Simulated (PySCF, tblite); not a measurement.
# C₅H₉GeNO₂: geometry, infrared bands and NMR shifts

What infrared bands and NMR shifts should C₅H₉GeNO₂ (`CC(=O)C1=[N][GeH2][O][C@H]1C`) show?

Computed with tblite 0.8.0 and PySCF 2.14.0, with density-fitted response routines of our own, on a single molecule in the gas phase. Atoms are numbered from 0 throughout.

## 1. The starting structure

18 atoms, charge 0, multiplicity 1; geometry from: force field or distance geometry start.

Bonds of the start (Å): C0–C1 1.51, C1–O2 1.25, C1–C3 1.47, C3–N4 1.30, N4–Ge5 1.83, Ge5–O6 1.79, O6–C7 1.43, C7–C8 1.52, C7–C3 1.52, C0–H9 1.11, C0–H10 1.11, C0–H11 1.10, Ge5–H12 1.54, Ge5–H13 1.55, C7–H14 1.11, C8–H15 1.10, C8–H16 1.11, C8–H17 1.11.

## 2. Optimising the geometry with GFN2-xTB

What the job is given:

```
{"job": {"kind": "relax", "xc": "GFN2-xTB", "basis": "xTB"}, "charge": 0, "multiplicity": 1}
C      2.649000    -0.932800     0.178300
C      1.578300    -0.046100    -0.423600
O      1.936100     0.912000    -1.143100
C      0.149500    -0.310500    -0.179900
N     -0.216100    -1.367600     0.491200
Ge    -2.042200    -1.368100     0.496900
O     -2.245500     0.056600    -0.559700
C     -0.941800     0.620000    -0.681400
C     -0.908400     1.947000     0.062200
H      2.553300    -1.953200    -0.241700
H      2.511200    -0.980600     1.279400
H      3.648300    -0.532900    -0.043300
H     -2.605400    -2.646500    -0.157500
H     -2.573000    -1.074100     1.919400
H     -0.769200     0.819900    -1.762300
H      0.055800     2.464900    -0.080700
H     -1.067500     1.790700     1.152400
H     -1.721200     2.607400    -0.318300
```

The run is started by

```bash
$ OMP_NUM_THREADS=1 python probes_run.py task.json out
```

One launch serves the whole session: the jobs run in the order shown.

Output:

```text
step      E/eV     max force
  0    -768.98454    3.188
  1    -769.12675    2.974
  2    -769.22174    0.668
  3    -769.24319    0.592
  4    -769.26182    0.346
  5    -769.27063    0.321
  6    -769.28164    0.339
  7    -769.28764    0.354
  8    -769.29766    0.235
  9    -769.30292    0.159
 10    -769.30600    0.112
 11    -769.30792    0.149
 12    -769.31021    0.154
 13    -769.31220    0.108
 14    -769.31330    0.073
 15    -769.31379    0.057
 16    -769.31421    0.047
 17    -769.31471    0.059
 18    -769.31516    0.056
 19    -769.31550    0.041
 20    -769.31580    0.042
 21    -769.31619    0.059
 22    -769.31672    0.064
 23    -769.31730    0.064
 24    -769.31774    0.049
 25    -769.31804    0.041
 26    -769.31828    0.042
 27    -769.31852    0.047
 28    -769.31875    0.038
 29    -769.31896    0.034
 30    -769.31912    0.029
 31    -769.31925    0.028
 32    -769.31937    0.024
 33    -769.31951    0.033
 34    -769.31967    0.034
 35    -769.31982    0.027
 36    -769.31994    0.024
 37    -769.32004    0.023
 38    -769.32015    0.028
 39    -769.32025    0.020
 40    -769.32033    0.022
 41    -769.32040    0.023
 42    -769.32048    0.030
 43    -769.32059    0.030
 44    -769.32073    0.033
 45    -769.32089    0.036
 46    -769.32106    0.036
 47    -769.32123    0.044
 48    -769.32138    0.033
 49    -769.32147    0.022
 50    -769.32152    0.017
 51    -769.32156    0.017
 52    -769.32160    0.014
 53    -769.32162    0.013
 54    -769.32165    0.011
 55    -769.32166    0.013
 56    -769.32168    0.012
 57    -769.32170    0.009
```

Along the way: (not every step is listed)

| step | energy from step 0 (eV) | largest force (eV/Å) |
| --- | --- | --- |
| 0 | 0.0000 | 3.1880 |
| 1 | -0.1422 | 2.9742 |
| 2 | -0.2372 | 0.6682 |
| 3 | -0.2586 | 0.5918 |
| 4 | -0.2773 | 0.3462 |
| 5 | -0.2861 | 0.3208 |
| 6 | -0.2971 | 0.3393 |
| 7 | -0.3031 | 0.3543 |
| 8 | -0.3131 | 0.2349 |
| 12 | -0.3257 | 0.1543 |
| 16 | -0.3297 | 0.0466 |
| 20 | -0.3313 | 0.0419 |
| 24 | -0.3332 | 0.0486 |
| 28 | -0.3342 | 0.0379 |
| 32 | -0.3348 | 0.0236 |
| 36 | -0.3354 | 0.0237 |
| 40 | -0.3358 | 0.0220 |
| 44 | -0.3362 | 0.0327 |
| 48 | -0.3368 | 0.0333 |
| 52 | -0.3371 | 0.0140 |
| 53 | -0.3371 | 0.0127 |
| 54 | -0.3371 | 0.0108 |
| 55 | -0.3371 | 0.0131 |
| 56 | -0.3371 | 0.0123 |
| 57 | -0.3372 | 0.0091 |

Close pairs (by a distance rule), those that changed most:

| bond | before (Å) | after (Å) | change (Å) |
| --- | --- | --- | --- |
| C1–O2 | 1.250 | 1.207 | -0.043 |
| Ge5–H12 | 1.543 | 1.501 | -0.042 |
| Ge5–H13 | 1.547 | 1.507 | -0.040 |
| C3–N4 | 1.304 | 1.267 | -0.037 |
| N4–Ge5 | 1.826 | 1.862 | +0.035 |
| C1–C3 | 1.473 | 1.503 | +0.029 |
| C8–H17 | 1.114 | 1.087 | -0.028 |
| C0–H10 | 1.111 | 1.087 | -0.024 |

The next job starts from the end point, and lists it.

## 3. Infrared spectrum with GFN2-xTB

What the job is given:

```
{"job": {"kind": "ir", "xc": "GFN2-xTB", "basis": "xTB"}, "charge": 0, "multiplicity": 1}
C      2.578462    -0.903510     0.187667
C      1.593845     0.041244    -0.426213
O      1.899492     1.002017    -1.090466
C      0.153052    -0.300449    -0.169689
N     -0.168060    -1.345390     0.471556
Ge    -2.025861    -1.444899     0.534945
O     -2.174484     0.015902    -0.476439
C     -0.922528     0.626735    -0.688382
C     -0.841868     1.972349     0.031811
H      2.409479    -1.900633    -0.212439
H      2.407743    -0.956580     1.259968
H      3.594053    -0.579446    -0.021067
H     -2.626500    -2.626907    -0.168832
H     -2.612767    -1.248999     1.908556
H     -0.781565     0.780778    -1.765020
H      0.091462     2.469024    -0.216940
H     -0.903768     1.813500     1.108148
H     -1.678946     2.591581    -0.278820
```

Output:

```text
mode    cm-1     km/mol
  1     -32.4      5.85
  2      75.6      0.24
  3      87.1      5.18
  4     121.2      0.34
  5     158.2      4.22
  6     216.1      1.73
  7     242.2      2.57
  8     293.3     13.06
  9     331.9     20.83
 10     398.8      6.30
 11     408.1     19.95
 12     466.0     32.79
 13     501.8     22.59
 14     515.3     70.57
 15     566.3      8.88
 16     572.5     31.22
 17     606.7     80.23
 18     659.5     19.32
 19     682.2    104.84
 20     808.7    210.15
 21     811.9     49.64
 22     939.0     53.22
 23     966.6     56.63
 24     974.5     19.73
 25    1022.9     37.80
 26    1054.1     29.28
 27    1090.3     28.36
 28    1116.0     32.30
 29    1201.3     61.40
 30    1243.0     42.15
 31    1271.7     19.00
 32    1360.4     50.17
 33    1384.6      6.91
 34    1429.1     11.99
 35    1433.7     18.52
 36    1468.8      4.99
 37    1486.1      4.91
 38    1651.7     87.45
 39    1750.1    283.25
 40    1918.6    221.02
 41    1975.3    474.86
 42    2902.9     28.52
 43    3008.5     28.17
 44    3032.1      1.69
 45    3044.1      1.24
 46    3045.6     13.06
 47    3053.1      8.74
 48    3062.0     13.03
```

The strongest bands and the atoms that carry them (share of the mass-weighted mode):

| cm⁻¹ | km/mol | atoms |
| --- | --- | --- |
| 515 | 70.6 | H13 37 %, H12 34 % |
| 607 | 80.2 | O6 34 %, C0 12 %, N4 12 %, C1 10 % |
| 682 | 104.8 | N4 56 % |
| 809 | 210.2 | H13 40 %, H12 40 % |
| 1652 | 87.5 | C3 60 %, N4 39 % |
| 1750 | 283.2 | C1 61 %, O2 37 % |
| 1919 | 221.0 | H13 85 %, H12 14 % |
| 1975 | 474.9 | H12 85 %, H13 13 % |

## 4. Shielding tensors: PBE0/pcSseg-1

Same as in step 3 but for these lines:

```diff
@@ -1,2 +1,2 @@
-{"job": {"kind": "ir", "xc": "GFN2-xTB", "basis": "xTB"}, "charge": 0, "multiplicity": 1}
+{"job": {"kind": "nmr", "xc": "PBE0", "basis": "pcSseg-1"}, "charge": 0, "multiplicity": 1}
 C      2.578462    -0.903510     0.187667
```

With the program's defaults for keys left out, this is: GIAO PBE0/pcSseg-1 NMR shielding, non-relativistic, gas phase.

Output:

```text
coarse grid: 71048 points
cycle   1  E = -2476.9156453182  dE =  7.880e-01  |g| = 1.361e+00  |ddm| = 4.068e+00
cycle   2  E = -2476.2765846707  dE =  6.391e-01  |g| = 2.270e+00  |ddm| = 3.239e+00
cycle   3  E = -2477.1466935937  dE = -8.701e-01  |g| = 3.960e-01  |ddm| = 2.603e+00
cycle   4  E = -2477.1728061275  dE = -2.611e-02  |g| = 1.327e-01  |ddm| = 4.119e-01
cycle   5  E = -2477.1749894012  dE = -2.183e-03  |g| = 6.177e-02  |ddm| = 1.425e-01
cycle   6  E = -2477.1757415794  dE = -7.522e-04  |g| = 1.058e-02  |ddm| = 6.067e-02
cycle   7  E = -2477.1757604857  dE = -1.891e-05  |g| = 5.212e-03  |ddm| = 1.388e-02
cycle   8  E = -2477.1757656889  dE = -5.203e-06  |g| = 9.452e-04  |ddm| = 4.828e-03
final grid: 150840 points
cycle   9  E = -2477.1757895515  dE =  2.438e-07  |g| = 1.625e-03  |ddm| = 3.069e-03
cycle  10  E = -2477.1757882720  dE =  1.280e-06  |g| = 3.031e-03  |ddm| = 3.755e-03
cycle  11  E = -2477.1757900310  dE = -1.759e-06  |g| = 2.862e-04  |ddm| = 2.599e-03
cycle  12  E = -2477.1757900474  dE = -1.648e-08  |g| = 4.523e-05  |ddm| = 2.815e-04
cycle  13  E = -2477.1757900478  dE = -3.570e-10  |g| = 1.204e-05  |ddm| = 4.430e-05
converged SCF energy = -2477.1757900478

GIAO shielding tensors (ppm)
atom      isotropic    diamagn.    paramagn.     s11        s22        s33       span
  0 C      156.588     251.532     -94.944    137.247    146.304    186.214     48.967
  1 C      -16.255     248.310    -264.565   -117.919    -22.429     91.583    209.502
  2 O     -341.165     401.576    -742.741   -934.108   -440.621    351.234   1285.342
  3 C       -7.309     262.542    -269.851   -122.077      5.244     94.906    216.983
  4 N     -124.497     332.843    -457.340   -471.023   -128.841    226.373    697.396
  5 Ge    1239.164    2758.162   -1518.998   1040.131   1227.924   1449.437    409.307
  6 O      283.500     403.945    -120.445    236.939    276.704    336.857     99.918
  7 C      101.786     247.957    -146.171     75.268     89.800    140.291     65.023
  8 C      162.121     249.631     -87.510    141.797    158.700    185.866     44.069
  9 H       28.663      29.389      -0.726     24.567     29.146     32.277      7.710
 10 H       28.716      30.114      -1.398     25.034     29.307     31.808      6.775
 11 H       29.735      27.725       2.010     26.226     28.151     34.829      8.603
 12 H       25.634      28.932      -3.298     18.980     20.678     37.243     18.263
 13 H       25.507      29.125      -3.618     18.926     20.856     36.738     17.812
 14 H       26.537      31.974      -5.437     21.929     25.825     31.858      9.930
 15 H       29.798      31.218      -1.420     24.692     28.887     35.815     11.123
 16 H       31.175      31.825      -0.650     27.662     30.340     35.523      7.861
 17 H       29.984      29.449       0.535     25.748     27.990     36.216     10.468
```

It took 2.4 min on 1 thread of AMD EPYC, shared host; peak memory 0.93 GiB.

The references, computed at this level on geometries of the same kind, shield at (ppm): 1H TMS 31.72, 13C TMS 186.9, 15N NH3 267.7, 17O H2O 336.1, 73Ge GeMe4 1331. Their shielding less the atom's gives the shift. The references are single molecules in the gas phase, so shifts against H2O, NH3, PH3, H3PO4 or CFCl3 are not on the usual liquid scales and can be off by tens of ppm. Atoms listed in one row are averaged.

| atoms | environment | σ (ppm) | δ (ppm) |
| --- | --- | --- | --- |
| C1 | ketone carbonyl carbon | -16.3 | 203.2 |
| C3 | C=N carbon | -7.3 | 194.2 |
| C7 | sp3 CH bonded to O | 101.8 | 85.1 |
| C0 | methyl carbon α to a carbonyl | 156.6 | 30.3 |
| C8 | methyl carbon | 162.1 | 24.8 |
| H13 | hydrogen on a germanium bonded to N, O, in a 5-membered ring | 25.51 | 6.21 |
| H12 | hydrogen on a germanium bonded to N, O, in a 5-membered ring | 25.63 | 6.08 |
| H14 | hydrogen on an sp3 CH bonded to O | 26.54 | 5.18 |
| H9, H10, H11 | hydrogen on a methyl carbon α to a carbonyl | 29.04 | 2.68 |
| H15, H16, H17 | hydrogen on a methyl carbon | 30.32 | 1.40 |
| O2 | ketone oxygen | -341.2 | 677.2 |
| O6 | oxygen bonded to C, Ge, in a 5-membered ring | 283.5 | 52.6 |
| N4 | imine nitrogen | -124.5 | 392.2 |
| Ge5 | germanium bonded to N, O, 2 H, in a 5-membered ring | 1239 | 92 |

The run also stored atomic charges by several schemes (e):

| atoms | Mulliken | IAO | Hirshfeld | ESP fit |
| --- | --- | --- | --- | --- |
| C0 | -0.20 | -0.47 | -0.13 | -0.60 |
| C1 | 0.21 | 0.37 | 0.17 | 0.64 |
| O2 | -0.35 | -0.40 | -0.21 | -0.50 |
| C3 | 0.02 | 0.11 | 0.07 | 0.14 |
| N4 | -0.62 | -0.50 | -0.24 | -0.60 |
| Ge5 | 0.81 | 0.96 | 0.47 | 0.80 |
| O6 | -0.70 | -0.62 | -0.26 | -0.61 |
| C7 | 0.14 | 0.06 | 0.03 | 0.55 |
| C8 | -0.22 | -0.43 | -0.13 | -0.56 |

Mayer bond orders: C0–C1 1.04, C1–O2 2.00, C1–C3 0.86, C3–N4 1.86, N4–Ge5 0.88, Ge5–O6 0.83, O6–C7 0.89, C7–C8 1.01, C7–C3 0.94.

Ring of atoms C3, N4, Ge5, O6, C7: NICS(0) -5.0, NICS(1) -4.2, NICS(1)zz -6.3 ppm (means of both faces).

## 5. Results

| quantity | value |
| --- | --- |
| strongest single infrared mode (GFN2-xTB) | 1975 cm⁻¹, 475 km/mol |
| zero-point energy (GFN2-xTB) | 80.6 kcal/mol |
| 13C shifts against TMS (PBE0/pcSseg-1) | 203.2, 194.2, 85.1, 30.3, 24.8 ppm |
| 1H shifts against TMS (PBE0/pcSseg-1, means over atoms taken as alike) | 6.21, 6.08, 5.18, 2.68, 1.40 ppm |
| 17O shifts against H2O (PBE0/pcSseg-1) | 677.2, 52.6 ppm |
| 15N shifts against NH3 (PBE0/pcSseg-1) | 392.2 ppm |
| 73Ge shifts against GeMe4 (PBE0/pcSseg-1) | 92 ppm |

**Reading.** Over 57 steps the energy fell by 0.337 eV; of the close pairs, C1–O2 changed most, 1.250 to 1.207 Å. The lowest mode is imaginary (32i cm⁻¹), so the xTB geometry is not a minimum. The strongest single mode, at 1975 cm⁻¹, moves mainly H12. GFN2-xTB is a fitted tight-binding method: band positions and strengths are rough. Its intensities can rank the bands wrongly. At PBE0/pcSseg-1: The largest span, 1285 ppm, is at O2, where the paramagnetic term is -743 ppm. Spin-orbit coupling is left out, which matters for shieldings and couplings at and beside the heavy atoms.
